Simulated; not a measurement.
# PaTe (CsCl type): from the first guess to the electronic structure

Task: find the zero-pressure cell of PaTe (CsCl type) and describe its electrons. This structure was made by substitution into a known type, so it needn't be the compound's stable form.

Method: DFT PBEsol, scalar-relativistic, plane waves, PAW.

1 further run of the same task is left out (it didn't finish).

### Step 1. The system as given

It takes space group Pm-3m (No. 221, cubic). The conventional cell has a = 3.968 Å, b = 3.968 Å, c = 3.968 Å, α = 90.00°, β = 90.00°, γ = 90.00°. Around Pa (site symmetry m-3m) lie 8 Te at 3.44 Å. Te (site symmetry m-3m) has 8 Pa at 3.44 Å as nearest neighbours.

Structure file:

```cif
data_structure
_symmetry_space_group_name_H-M 'Pm-3m'
_symmetry_Int_Tables_number 221
_cell_length_a 3.9683
_cell_length_b 3.9683
_cell_length_c 3.9683
_cell_angle_alpha 90.000
_cell_angle_beta 90.000
_cell_angle_gamma 90.000
_cell_volume 62.49
loop_
_atom_site_label
_atom_site_type_symbol
_atom_site_symmetry_multiplicity
_atom_site_Wyckoff_symbol
_atom_site_fract_x
_atom_site_fract_y
_atom_site_fract_z
_atom_site_occupancy
Pa1 Pa 1 a 0.00000 0.00000 0.00000 1
Te1 Te 1 b 0.50000 0.50000 0.50000 1
```

Starting moments: Pa 2.00 μB.

### Step 2. The first run (PBEsol, 6×6×6 mesh)

File input.yaml:

```yaml
crystal:
  lattice:
    - [3.968287917, 0.0, 0.0]
    - [0.0, 3.968287917, 0.0]
    - [0.0, 0.0, 3.968287917]
  atoms:
    - { symbol: Pa, position: [0.0, 0.0, 0.0], spin: 2.0 }
    - { symbol: Te, position: [0.5, 0.5, 0.5] }
basis:
  ecutwfc: 420
  ecutrho_ratio: 4
kpoints:
  mp_grid: { grid: [6, 6, 6] }
hamiltonian:
  xc: pbesol
scf:
  occupations: { method: gaussian, width: 0.05 }
output:
  forces: true
  stress: true
  eigenvalues: true
  populations: true
magnetization:
  spin_polarized: true
```

Run with:

```
dft run input.yaml --threads 4 --pin off --max-ram 4096MiB --backend cpu --events-out ev --progress --plain --runs-dir out
```

Output:

```text
Warning: RAYON_NUM_THREADS=4 ignored (pool sized by the plan → 4); use --threads N
Pa: projections on atomic orbitals take those of the free atom [Xe 4f14 5d10] 5f2 6s2 6p6 6d1 7s2, of charge +0.00 (hamiltonian.pseudopotentials.projection_atoms); the dataset's partial waves leave at most 6.5e-5 of an orbital's norm unspanned inside its sphere
band count auto-derived: 24 (N_el = 29.0; filled up to band 15; 20 by the electrons, moments and atoms)
Engine: dft, aarch64-unknown-linux-gnu
Pseudopotentials: kind: paw
Pseudopotential: Pa, paw, valence charge 13, recommended cutoff 420 eV (normal), Pa.paw
Pseudopotential: Te, paw, valence charge 16, recommended cutoff 420 eV (normal), Te.paw
Functional definition: PBEsol
  exchange = pbesol_x
  correlation = pbesol_c
Crystal: 2 atoms, lattice volume = 62.490 Å³
Basis set: ecut = 420 eV, 1213 PW (Γ), exchange–correlation on 54×54×54 points (8 copies of the dense FFT grid, shifted against one another)
Bands: 24, of which v1, the nominal top of the filled ones, is band 15 counted from 1 (14 counted from 0)
Symmetry: 48 space group operations
Space group: Pm-3m (ITA 221), of the structure as read, at distance tolerance 4.0e-5 Å
Magnetic group: BNS 221.92 (UNI 1594), of the structure as read, at distance tolerance 4.0e-5 Å
k-points: 20 of 216
Non-local potential: Pa, projectors of the file, l = 0: 3, l = 1: 2, l = 2: 2, l = 3: 3
Non-local potential: Te, projectors of the file, l = 0: 2, l = 1: 2, l = 2: 2, l = 3: 2
PAW form: soft (Blöchl's): semilocal exchange-correlation on the pseudo side does not see the compensation charge
PAW frozen core: Pa, regenerated for the run's functional, and the local potential with it (the file was generated under x = pbe(κ = 0.804, μ = 0.2195149727645171), c = pbe(β = 0.06672455060314922))
PAW frozen core: Te, regenerated for the run's functional, and the local potential with it (the file was generated under x = pbe(κ = 0.804, μ = 0.2195149727645171), c = pbe(β = 0.06672455060314922))
PAW one-centre angular grid: Pa, 590 points (default); XC on 64 Gauss nodes
PAW one-centre angular grid: Te, 590 points (default); XC on 64 Gauss nodes
Initial density: superposition of atomic densities (chi_scale 0.1, normalization cell)
Starting moments: Σ|m| = 2 μB on 1 of 2 sites
Initial wavefunctions: pseudopotential atomic-orbital guess
Functional: x = pbesol(κ = 0.804, μ = 0.12345679012345678), c = pbesol(β = 0.046)
iter 1 solved again at ethr=8.82e-4 eV; its pass at ethr=3.10e-3 eV (dr2=2.56e-1 eV) is discarded
SCF iter   1: F=—  HF=-20369.038189 eV  |F-HF|=—  |Δ(HF+E_count)|=         —  Δρ=2.30e-2 (↑2.30e-2 ↓1.24e-2)  dr2=2.57e-1  dr2_m=1.33e-1  M=1.170 μB ∫|m|=1.260 μB  β_m=0.30  ethr=8.82e-4  ⟨swp⟩=1.0  Hψ=5673  notcnv=0
Mixer restart at iter 1: flushing history
preconditioner: auto → Kerker (q_TF=auto, 2.401 Å⁻¹)  [metal: Δε(μ)=0.011 eV  Ē_g=5.439 eV  σ=0.050 eV  W_gap=0.12  n_scr=18 (ndim 8)  ℏωp=15.6 eV  f_vac=0.000  D(μ)=9.25/eV (n_scr^D=146)]
spin=Collinear: Kerker preconditioning applied to the charge; magnetization (m = ρ↑ − ρ↓) channel mixes plain (no charge-response kernel on spin).
SCF iter   2: F=—  HF=-20369.013295 eV  |F-HF|=—  |Δ(HF+E_count)|=   2.49e-2  Δρ=1.66e-2 (↑1.66e-2 ↓9.19e-3)  dr2=1.44e-1  dr2_m=6.77e-2  M=1.136 μB ∫|m|=1.225 μB  β_m=0.65  ethr=8.82e-4  ⟨swp⟩=2.0  Hψ=1315  notcnv=0
SCF iter   3: F=—  HF=-20368.997523 eV  |F-HF|=—  |Δ(HF+E_count)|=   1.58e-2  Δρ=2.42e-3 (↑2.42e-3 ↓1.24e-3)  dr2=5.88e-3  dr2_m=5.67e-4  M=1.074 μB ∫|m|=1.146 μB  β_m=0.82  ethr=4.95e-4  ⟨swp⟩=2.1  Hψ=1682  notcnv=0
SCF iter   4: F=—  HF=-20369.013681 eV  |F-HF|=—  |Δ(HF+E_count)|=   1.62e-2  Δρ=1.94e-3 (↑1.94e-3 ↓4.79e-4)  dr2=3.32e-3  dr2_m=4.39e-4  M=1.118 μB ∫|m|=1.185 μB  β_m=0.91  ethr=2.03e-5  ⟨swp⟩=2.0  Hψ=1989  notcnv=0  defer=9
SCF iter   5: F=—  HF=-20369.024397 eV  |F-HF|=—  |Δ(HF+E_count)|=   1.07e-2  Δρ=1.53e-3 (↑1.53e-3 ↓7.66e-4)  dr2=1.01e-3  dr2_m=6.80e-4  M=1.228 μB ∫|m|=1.293 μB  β_m=0.96  ethr=1.14e-5  ⟨swp⟩=2.0  Hψ=1905  notcnv=0  defer=15
SCF iter   6: F=—  HF=-20369.028754 eV  |F-HF|=—  |Δ(HF+E_count)|=   4.36e-3  Δρ=1.46e-3 (↑1.46e-3 ↓1.29e-3)  dr2=8.59e-5  dr2_m=1.07e-3  M=1.390 μB ∫|m|=1.457 μB  β_m=0.98  ethr=3.48e-6  ⟨swp⟩=2.0  Hψ=1924  notcnv=0  defer=20
SCF iter   7: F=—  HF=-20369.033811 eV  |F-HF|=—  |Δ(HF+E_count)|=   5.06e-3  Δρ=1.48e-3 (↑1.48e-3 ↓9.61e-4)  dr2=3.83e-4  dr2_m=8.22e-4  M=1.635 μB ∫|m|=1.708 μB  β_m=0.05  ethr=2.96e-7  ⟨swp⟩=3.4  Hψ=2240  notcnv=0  defer=21
SCF iter   8: F=—  HF=-20369.035022 eV  |F-HF|=—  |Δ(HF+E_count)|=   1.21e-3  Δρ=8.06e-4 (↑8.06e-4 ↓5.14e-4)  dr2=1.43e-4  dr2_m=2.06e-4  M=1.690 μB ∫|m|=1.763 μB  β_m=0.65  ethr=2.96e-7  ⟨swp⟩=2.0  Hψ=1961  notcnv=0  defer=26
SCF iter   9: F=—  HF=-20369.038319 eV  |F-HF|=—  |Δ(HF+E_count)|=   3.30e-3  Δρ=2.53e-3 (↑2.53e-3 ↓2.39e-3)  dr2=7.05e-5  dr2_m=3.46e-3  M=1.900 μB ∫|m|=1.991 μB  β_m=0.47  ethr=2.96e-7  ⟨swp⟩=3.2  Hψ=2478  notcnv=0  defer=42  recentre
SCF iter  10: F=—  HF=-20369.038184 eV  |F-HF|=—  |Δ(HF+E_count)|=   1.35e-4  Δρ=2.07e-3 (↑2.07e-3 ↓1.79e-3)  dr2=1.42e-4  dr2_m=2.12e-3  M=1.904 μB ∫|m|=1.995 μB  β_m=0.74  ethr=2.43e-7  ⟨swp⟩=2.0  Hψ=1610  notcnv=0  defer=42
SCF iter  11: F=—  HF=-20369.038684 eV  |F-HF|=—  |Δ(HF+E_count)|=   5.00e-4  Δρ=5.10e-4 (↑5.10e-4 ↓3.77e-4)  dr2=2.79e-5  dr2_m=1.10e-4  M=1.826 μB ∫|m|=1.906 μB  β_m=0.73  ethr=2.43e-7  ⟨swp⟩=3.0  Hψ=2185  notcnv=0  defer=45
SCF iter  12: F=—  HF=-20369.038743 eV  |F-HF|=—  |Δ(HF+E_count)|=   5.88e-5  Δρ=2.68e-4 (↑2.68e-4 ↓2.17e-4)  dr2=4.24e-6  dr2_m=3.33e-5  M=1.834 μB ∫|m|=1.915 μB  β_m=0.86  ethr=9.64e-8  ⟨swp⟩=2.0  Hψ=1564  notcnv=0  defer=45
SCF iter  13: F=—  HF=-20369.038746 eV  |F-HF|=—  |Δ(HF+E_count)|=   3.11e-6  Δρ=2.68e-4 (↑2.68e-4 ↓2.29e-4)  dr2=1.74e-6  dr2_m=3.54e-5  M=1.835 μB ∫|m|=1.916 μB  β_m=0.91  ethr=1.46e-8  ⟨swp⟩=2.1  Hψ=1209  notcnv=0  defer=45
SCF iter  14: F=—  HF=-20369.038768 eV  |F-HF|=—  |Δ(HF+E_count)|=   2.25e-5  Δρ=1.47e-4 (↑1.47e-4 ↓1.21e-4)  dr2=9.98e-7  dr2_m=1.03e-5  M=1.850 μB ∫|m|=1.933 μB  β_m=0.96  ethr=6.02e-9  ⟨swp⟩=3.0  Hψ=2003  notcnv=0  defer=42
SCF iter  15: F=—  HF=-20369.038770 eV  |F-HF|=—  |Δ(HF+E_count)|=   1.83e-6  Δρ=7.19e-5 (↑7.19e-5 ↓5.98e-5)  dr2=2.15e-7  dr2_m=2.48e-6  M=1.847 μB ∫|m|=1.930 μB  β_m=0.98  ethr=3.44e-9  ⟨swp⟩=2.0  Hψ=1565  notcnv=0  defer=42
SCF iter  16: F=—  HF=-20369.038771 eV  |F-HF|=—  |Δ(HF+E_count)|=   4.08e-7  Δρ=1.75e-5 (↑1.75e-5 ↓1.51e-5)  dr2=1.34e-8  dr2_m=1.51e-7  M=1.846 μB ∫|m|=1.929 μB  β_m=0.99  ethr=7.41e-10  ⟨swp⟩=2.0  Hψ=1558  notcnv=0  defer=42
SCF iter  17: F=-20369.038771 eV  HF=-20369.038771 eV  |F-HF|=2.23e-9  |Δ(HF+E_count)|=   3.72e-9  Δρ=2.33e-6 (↑4.57e-7 ↓2.33e-6)  dr2=3.82e-9  dr2_m=8.75e-10  M=1.846 μB ∫|m|=1.928 μB  ethr=4.63e-11  ⟨swp⟩=6.4  Hψ=3919  notcnv=0
SCF 1 converged in 17 iterations: F = -20369.038771 eV  dr2 = 3.82e-9
SCF converged after 17 iterations
Magnetization: 1.8457 μB (15.4228 up, 13.5772 down)
Absolute magnetization: 1.9291 μB (∫|ρ↑−ρ↓|, with the PAW one-centre terms)
Spin contamination: 0.0074 ħ² per cell (⟨S²⟩ above its minimum at these occupations)
Per-site moments (μB) at R_I (Å): [(1.4599679763931899, 1.417613235081794), (-0.02910147454671914, 1.417613235081794)]
Free energy (F): -20369.038771 eV
Harris-Foulkes:  -20369.038771 eV  (|F-HF|=2.23e-9)
Internal energy: -20369.029677 eV  (E = F + TS)
E sigma→0 (E₀):  -20369.034224 eV
Entropy (-TS):   -0.009094 eV (-4.547 meV/atom)
Fermi energy:    13.411629 eV
--- Per-component energies (eV) ---
  E_band       = -228.042010
  E_kinetic    = 422.204199
  E_local      = -1559.704968  (includes V_loc(G=0)·N_el)
  E_nonlocal   = -107.249913
  E_hartree    = 892.047309
  E_xc         = -352.156815
  E_vxc        = -276.354636  (∫ρ·V_xc dr)
  E_paw        = -16871.604136  (= ΣΔE_a)
  E_vpaw       = -491.029755  (= ΣTr[D̂ρ^β])
  E_aug_tail   = -0.000187  (compensation charges beyond the density's cutoff)
  E_ewald      = -2793.097742
  E_core_change = 0.532578  (= ΣΔE_core)
  E_smearing   = -0.009094  (= −TS)
  E_closure    = 0.000000  (closes the sum)
  Σ components = -20369.038771   (vs F -20369.038771, Δ=0.00e0)
--- Forces (eV/Å), atoms counted from 1 ---
  atom   1  Pa    -0.00000000     0.00000000    -0.00000000
  atom   2  Te     0.00000000    -0.00000000    -0.00000000
  max |Σ_I F_I| component: 7.56e-30 eV/Å
--- Stress (GPa, compression-positive) ---
      -12.837787      -0.000000       0.000000
        0.000000     -12.837787      -0.000000
        0.000000       0.000000     -12.837787
  P = ⅓ Tr σ = -12.8378 GPa (-128.378 kbar)
--- Band table (eV; the first three rows and the last of 40) ---
  k-point 0 ↑: bands = ["-29.3069", "-23.8801", "-23.8801", "-23.8801", "-23.8766", "-23.8766", "-5.6218", "-5.6218", "-5.6218", "0.8398", "11.3965", "11.3965", "11.3965", "11.5775", "11.5775", "13.5986", "13.5986", "13.5986", "13.7599", "13.8106", "14.5356", "14.5356", "14.5356", "16.2285"]
  k-point 1 ↑: bands = ["-29.3031", "-23.8805", "-23.8805", "-23.8801", "-23.8766", "-23.8755", "-5.7670", "-5.6079", "-5.6079", "1.0939", "9.7740", "11.2643", "11.2643", "11.7164", "12.3649", "13.5238", "13.6093", "13.6093", "13.7242", "14.2790", "14.2790", "14.3366", "15.5329", "16.3304"]
  k-point 2 ↑: bands = ["-29.2955", "-23.8811", "-23.8811", "-23.8801", "-23.8766", "-23.8732", "-6.0365", "-5.5800", "-5.5800", "1.6524", "8.0480", "10.9820", "10.9820", "12.0758", "13.1796", "13.2969", "13.6096", "13.6096", "13.6582", "14.0693", "14.0693", "15.4253", "16.5373", "17.0762"]
  k-point 19 ↓: bands = ["-28.5155", "-23.8914", "-23.8914", "-23.8914", "-23.8793", "-23.8793", "-5.2543", "-5.2543", "-5.2543", "2.4482", "8.3818", "8.3818", "8.3818", "14.4044", "14.4044", "14.4044", "14.5569", "14.5884", "14.5884", "14.5884", "17.4843", "17.4843", "17.4843", "19.2737"]
--- Löwdin populations: 2 sites ---
  site symbol       q [e]    m [muB]
     0     Pa     13.2273     1.9065
     1     Te     15.7105    -0.0760
  spilling = 0.002143 (of n_electrons = 29.000000)
```

Run time: 3.1 s. Hardware: 4 threads of Arm Neoverse V2, shared host; peak memory 0.4 GiB.

Result: volume 31.245 Å³/atom, pressure -12.84 GPa, a metal on this mesh, moments in the atoms' spheres Pa 1.46 μB.

### Step 3. Volume 29.683 Å³/atom (PBEsol, 6×6×6 mesh)

Changes to input.yaml since step 2:

```diff
@@ -2,7 +2,7 @@
   lattice:
-    - [3.968287917, 0.0, 0.0]
-    - [0.0, 3.968287917, 0.0]
-    - [0.0, 0.0, 3.968287917]
+    - [3.9010158038, 0.0, 0.0]
+    - [0.0, 3.9010158038, 0.0]
+    - [0.0, 0.0, 3.9010158038]
   atoms:
-    - { symbol: Pa, position: [0.0, 0.0, 0.0], spin: 2.0 }
+    - { symbol: Pa, position: [0.0, 0.0, 0.0], spin: 1.61 }
     - { symbol: Te, position: [0.5, 0.5, 0.5] }
```

Run with:

```
dft run input.yaml --threads 4 --pin off --max-ram 4096MiB --backend cpu --events-out ev --progress --plain --runs-dir out
```

Output, shortened:

```text
Warning: RAYON_NUM_THREADS=4 ignored (pool sized by the plan → 4); use --threads N
Pa: projections on atomic orbitals take those of the free atom [Xe 4f14 5d10] 5f2 6s2 6p6 6d1 7s2, of charge +0.00 (hamiltonian.pseudopotentials.projection_atoms); the dataset's partial waves leave at most 6.5e-5 of an orbital's norm unspanned inside its sphere
band count auto-derived: 24 (N_el = 29.0; filled up to band 15; 20 by the electrons, moments and atoms)
[...]
[... 1 set-up line as earlier in the session ...]
[...]
  atom   2  Te     0.00000000    -0.00000000     0.00000000
[...]
--- Stress (GPa, compression-positive) ---
      -12.441540       0.000000       0.000000
        0.000000     -12.441540       0.000000
        0.000000       0.000000     -12.441540
  P = ⅓ Tr σ = -12.4415 GPa (-124.415 kbar)
--- Band table (eV; the first three rows and the last of 40) ---
[... band rows left out ...]
[...]
--- Löwdin populations: 2 sites ---
  site symbol       q [e]    m [muB]
     0     Pa     13.3381     1.0920
     1     Te     15.6031    -0.0494
  spilling = 0.002028 (of n_electrons = 29.000000)
```

Run time: 2.2 s. Hardware: 4 threads of Arm Neoverse V2, shared host; peak memory 0.41 GiB.

In short: volume 29.683 Å³/atom, pressure -12.44 GPa, a metal on this mesh, moments in the atoms' spheres Pa 0.89 μB.

### Step 4. Volume 28.199 Å³/atom (PBEsol, 6×6×6 mesh)

Changes to input.yaml since step 3:

```diff
@@ -2,7 +2,7 @@
   lattice:
-    - [3.9010158038, 0.0, 0.0]
-    - [0.0, 3.9010158038, 0.0]
-    - [0.0, 0.0, 3.9010158038]
+    - [3.8348841162, 0.0, 0.0]
+    - [0.0, 3.8348841162, 0.0]
+    - [0.0, 0.0, 3.8348841162]
   atoms:
-    - { symbol: Pa, position: [0.0, 0.0, 0.0], spin: 1.61 }
+    - { symbol: Pa, position: [0.0, 0.0, 0.0], spin: 0.98 }
     - { symbol: Te, position: [0.5, 0.5, 0.5] }
```

Run with:

```
dft run input.yaml --threads 4 --pin off --max-ram 4096MiB --backend cpu --events-out ev --progress --plain --runs-dir out
```

Output, shortened:

```text
Warning: where an SCF of this run starts from atoms to list the orders of its open shells, Pa (site 0, from 0) starts with 1.24 μB on its 5f shell, in the place of the 0.98 μB that the deck gives it: an open f shell starts with all that it can hold by Hund's first rule. To start from [...]
Warning: RAYON_NUM_THREADS=4 ignored (pool sized by the plan → 4); use --threads N
[...]
Fermi energy:    15.058626 eV
[...]
--- Forces (eV/Å), atoms counted from 1 ---
  atom   1  Pa     0.00000000     0.00000000     0.00000000
  atom   2  Te     0.00000000     0.00000000    -0.00000000
[...]
--- Stress (GPa, compression-positive) ---
      -10.015896       0.000000      -0.000000
        0.000000     -10.015896       0.000000
       -0.000000       0.000000     -10.015896
  P = ⅓ Tr σ = -10.0159 GPa (-100.159 kbar)
--- Band table (eV; the first three rows and the last of 40) ---
[... band rows left out ...]
[...]
--- Löwdin populations: 2 sites ---
  site symbol       q [e]    m [muB]
     0     Pa     13.4214     1.0085
     1     Te     15.5191    -0.0420
  spilling = 0.002052 (of n_electrons = 29.000000)
```

Wall time 2.1 s (4 threads of Arm Neoverse V2, shared host); peak memory 0.4 GiB.

In short: volume 28.199 Å³/atom, pressure -10.02 GPa, metallic, moments in the atoms' spheres Pa 0.82 μB.

### Step 5. Volume 26.789 Å³/atom (PBEsol, 6×6×6 mesh)

Changes to input.yaml since step 4:

```diff
@@ -2,7 +2,7 @@
   lattice:
-    - [3.8348841162, 0.0, 0.0]
-    - [0.0, 3.8348841162, 0.0]
-    - [0.0, 0.0, 3.8348841162]
+    - [3.7698735212, 0.0, 0.0]
+    - [0.0, 3.7698735212, 0.0]
+    - [0.0, 0.0, 3.7698735212]
   atoms:
-    - { symbol: Pa, position: [0.0, 0.0, 0.0], spin: 0.98 }
+    - { symbol: Pa, position: [0.0, 0.0, 0.0], spin: 0.9 }
     - { symbol: Te, position: [0.5, 0.5, 0.5] }
```

Run with:

```
dft run input.yaml --threads 4 --pin off --max-ram 4096MiB --backend cpu --events-out ev --progress --plain --runs-dir out
```

Output, shortened:

```text
Warning: where an SCF of this run starts from atoms to list the orders of its open shells, Pa (site 0, from 0) starts with 1.24 μB on its 5f shell, in the place of the 0.90 μB that the deck gives it: an open f shell starts with all that it can hold by Hund's first rule. To start from [...]
Warning: RAYON_NUM_THREADS=4 ignored (pool sized by the plan → 4); use --threads N
[...]
Fermi energy:    16.012214 eV
[...]
--- Forces (eV/Å), atoms counted from 1 ---
  atom   1  Pa    -0.00000000     0.00000000    -0.00000000
  atom   2  Te     0.00000000    -0.00000000     0.00000000
[...]
--- Stress (GPa, compression-positive) ---
       -6.582200       0.000000       0.000000
        0.000000      -6.582200       0.000000
        0.000000       0.000000      -6.582200
  P = ⅓ Tr σ = -6.5822 GPa (-65.822 kbar)
--- Band table (eV; the first three rows and the last of 40) ---
[... band rows left out ...]
[...]
--- Löwdin populations: 2 sites ---
  site symbol       q [e]    m [muB]
     0     Pa     13.5038     0.9986
     1     Te     15.4351    -0.0379
  spilling = 0.002109 (of n_electrons = 29.000000)
```

It took 2.2 s on 4 threads of Arm Neoverse V2, shared host; peak memory 0.4 GiB.

This gives: volume 26.789 Å³/atom, pressure -6.58 GPa, metallic, moments in the atoms' spheres Pa 0.80 μB.

### Step 6. Stepping to 25.449 Å³/atom (PBEsol, 6×6×6 mesh)

Changes to input.yaml since step 5:

```diff
@@ -2,7 +2,7 @@
   lattice:
-    - [3.7698735212, 0.0, 0.0]
-    - [0.0, 3.7698735212, 0.0]
-    - [0.0, 0.0, 3.7698735212]
+    - [3.7059650136, 0.0, 0.0]
+    - [0.0, 3.7059650136, 0.0]
+    - [0.0, 0.0, 3.7059650136]
   atoms:
-    - { symbol: Pa, position: [0.0, 0.0, 0.0], spin: 0.9 }
+    - { symbol: Pa, position: [0.0, 0.0, 0.0], spin: 0.88 }
     - { symbol: Te, position: [0.5, 0.5, 0.5] }
```

Run with:

```
dft run input.yaml --threads 4 --pin off --max-ram 4096MiB --backend cpu --events-out ev --progress --plain --runs-dir out
```

Output, shortened:

```text
Warning: where an SCF of this run starts from atoms to list the orders of its open shells, Pa (site 0, from 0) starts with 1.24 μB on its 5f shell, in the place of the 0.88 μB that the deck gives it: an open f shell starts with all that it can hold by Hund's first rule. To start from [...]
Warning: RAYON_NUM_THREADS=4 ignored (pool sized by the plan → 4); use --threads N
[...]
Fermi energy:    17.008545 eV
[...]
--- Forces (eV/Å), atoms counted from 1 ---
  atom   1  Pa    -0.00000000     0.00000000     0.00000000
  atom   2  Te     0.00000000    -0.00000000    -0.00000000
[...]
--- Stress (GPa, compression-positive) ---
       -2.151030       0.000000       0.000000
        0.000000      -2.151030       0.000000
        0.000000       0.000000      -2.151030
  P = ⅓ Tr σ = -2.1510 GPa (-21.510 kbar)
--- Band table (eV; the first three rows and the last of 40) ---
[... band rows left out ...]
[...]
--- Löwdin populations: 2 sites ---
  site symbol       q [e]    m [muB]
     0     Pa     13.5895     0.9552
     1     Te     15.3471    -0.0325
  spilling = 0.002188 (of n_electrons = 29.000000)
```

Wall time 2 s (4 threads of Arm Neoverse V2, shared host); peak memory 0.4 GiB.

This gives: volume 25.449 Å³/atom, pressure -2.15 GPa, no gap, moments in the atoms' spheres Pa 0.75 μB.

### Step 7. Next volume: 24.916 Å³/atom (PBEsol, 6×6×6 mesh)

Changes to input.yaml since step 6:

```diff
@@ -2,7 +2,7 @@
   lattice:
-    - [3.7059650136, 0.0, 0.0]
-    - [0.0, 3.7059650136, 0.0]
-    - [0.0, 0.0, 3.7059650136]
+    - [3.6798791363, 0.0, 0.0]
+    - [0.0, 3.6798791363, 0.0]
+    - [0.0, 0.0, 3.6798791363]
   atoms:
-    - { symbol: Pa, position: [0.0, 0.0, 0.0], spin: 0.88 }
+    - { symbol: Pa, position: [0.0, 0.0, 0.0], spin: 0.83 }
     - { symbol: Te, position: [0.5, 0.5, 0.5] }
```

Run with:

```
dft run input.yaml --threads 4 --pin off --max-ram 4096MiB --backend cpu --events-out ev --progress --plain --runs-dir out
```

Output, shortened:

```text
Warning: where an SCF of this run starts from atoms to list the orders of its open shells, Pa (site 0, from 0) starts with 1.24 μB on its 5f shell, in the place of the 0.83 μB that the deck gives it: an open f shell starts with all that it can hold by Hund's first rule. To start from [...]
Warning: RAYON_NUM_THREADS=4 ignored (pool sized by the plan → 4); use --threads N
[...]
Fermi energy:    17.432716 eV
[...]
--- Forces (eV/Å), atoms counted from 1 ---
  atom   1  Pa    -0.00000000    -0.00000000    -0.00000000
  atom   2  Te     0.00000000     0.00000000     0.00000000
[...]
--- Stress (GPa, compression-positive) ---
       -0.024556       0.000000       0.000000
       -0.000000      -0.024556       0.000000
        0.000000       0.000000      -0.024556
  P = ⅓ Tr σ = -0.0246 GPa (-0.246 kbar)
--- Band table (eV; the first three rows and the last of 40) ---
[... band rows left out ...]
[...]
--- Löwdin populations: 2 sites ---
  site symbol       q [e]    m [muB]
     0     Pa     13.6263     0.9072
     1     Te     15.3090    -0.0293
  spilling = 0.002231 (of n_electrons = 29.000000)
```

Run time: 2 s. Hardware: 4 threads of Arm Neoverse V2, shared host; peak memory 0.39 GiB.

This gives: volume 24.916 Å³/atom, pressure -0.02 GPa, no gap, moments in the atoms' spheres Pa 0.71 μB.

(Continued in part 2 of 3.)
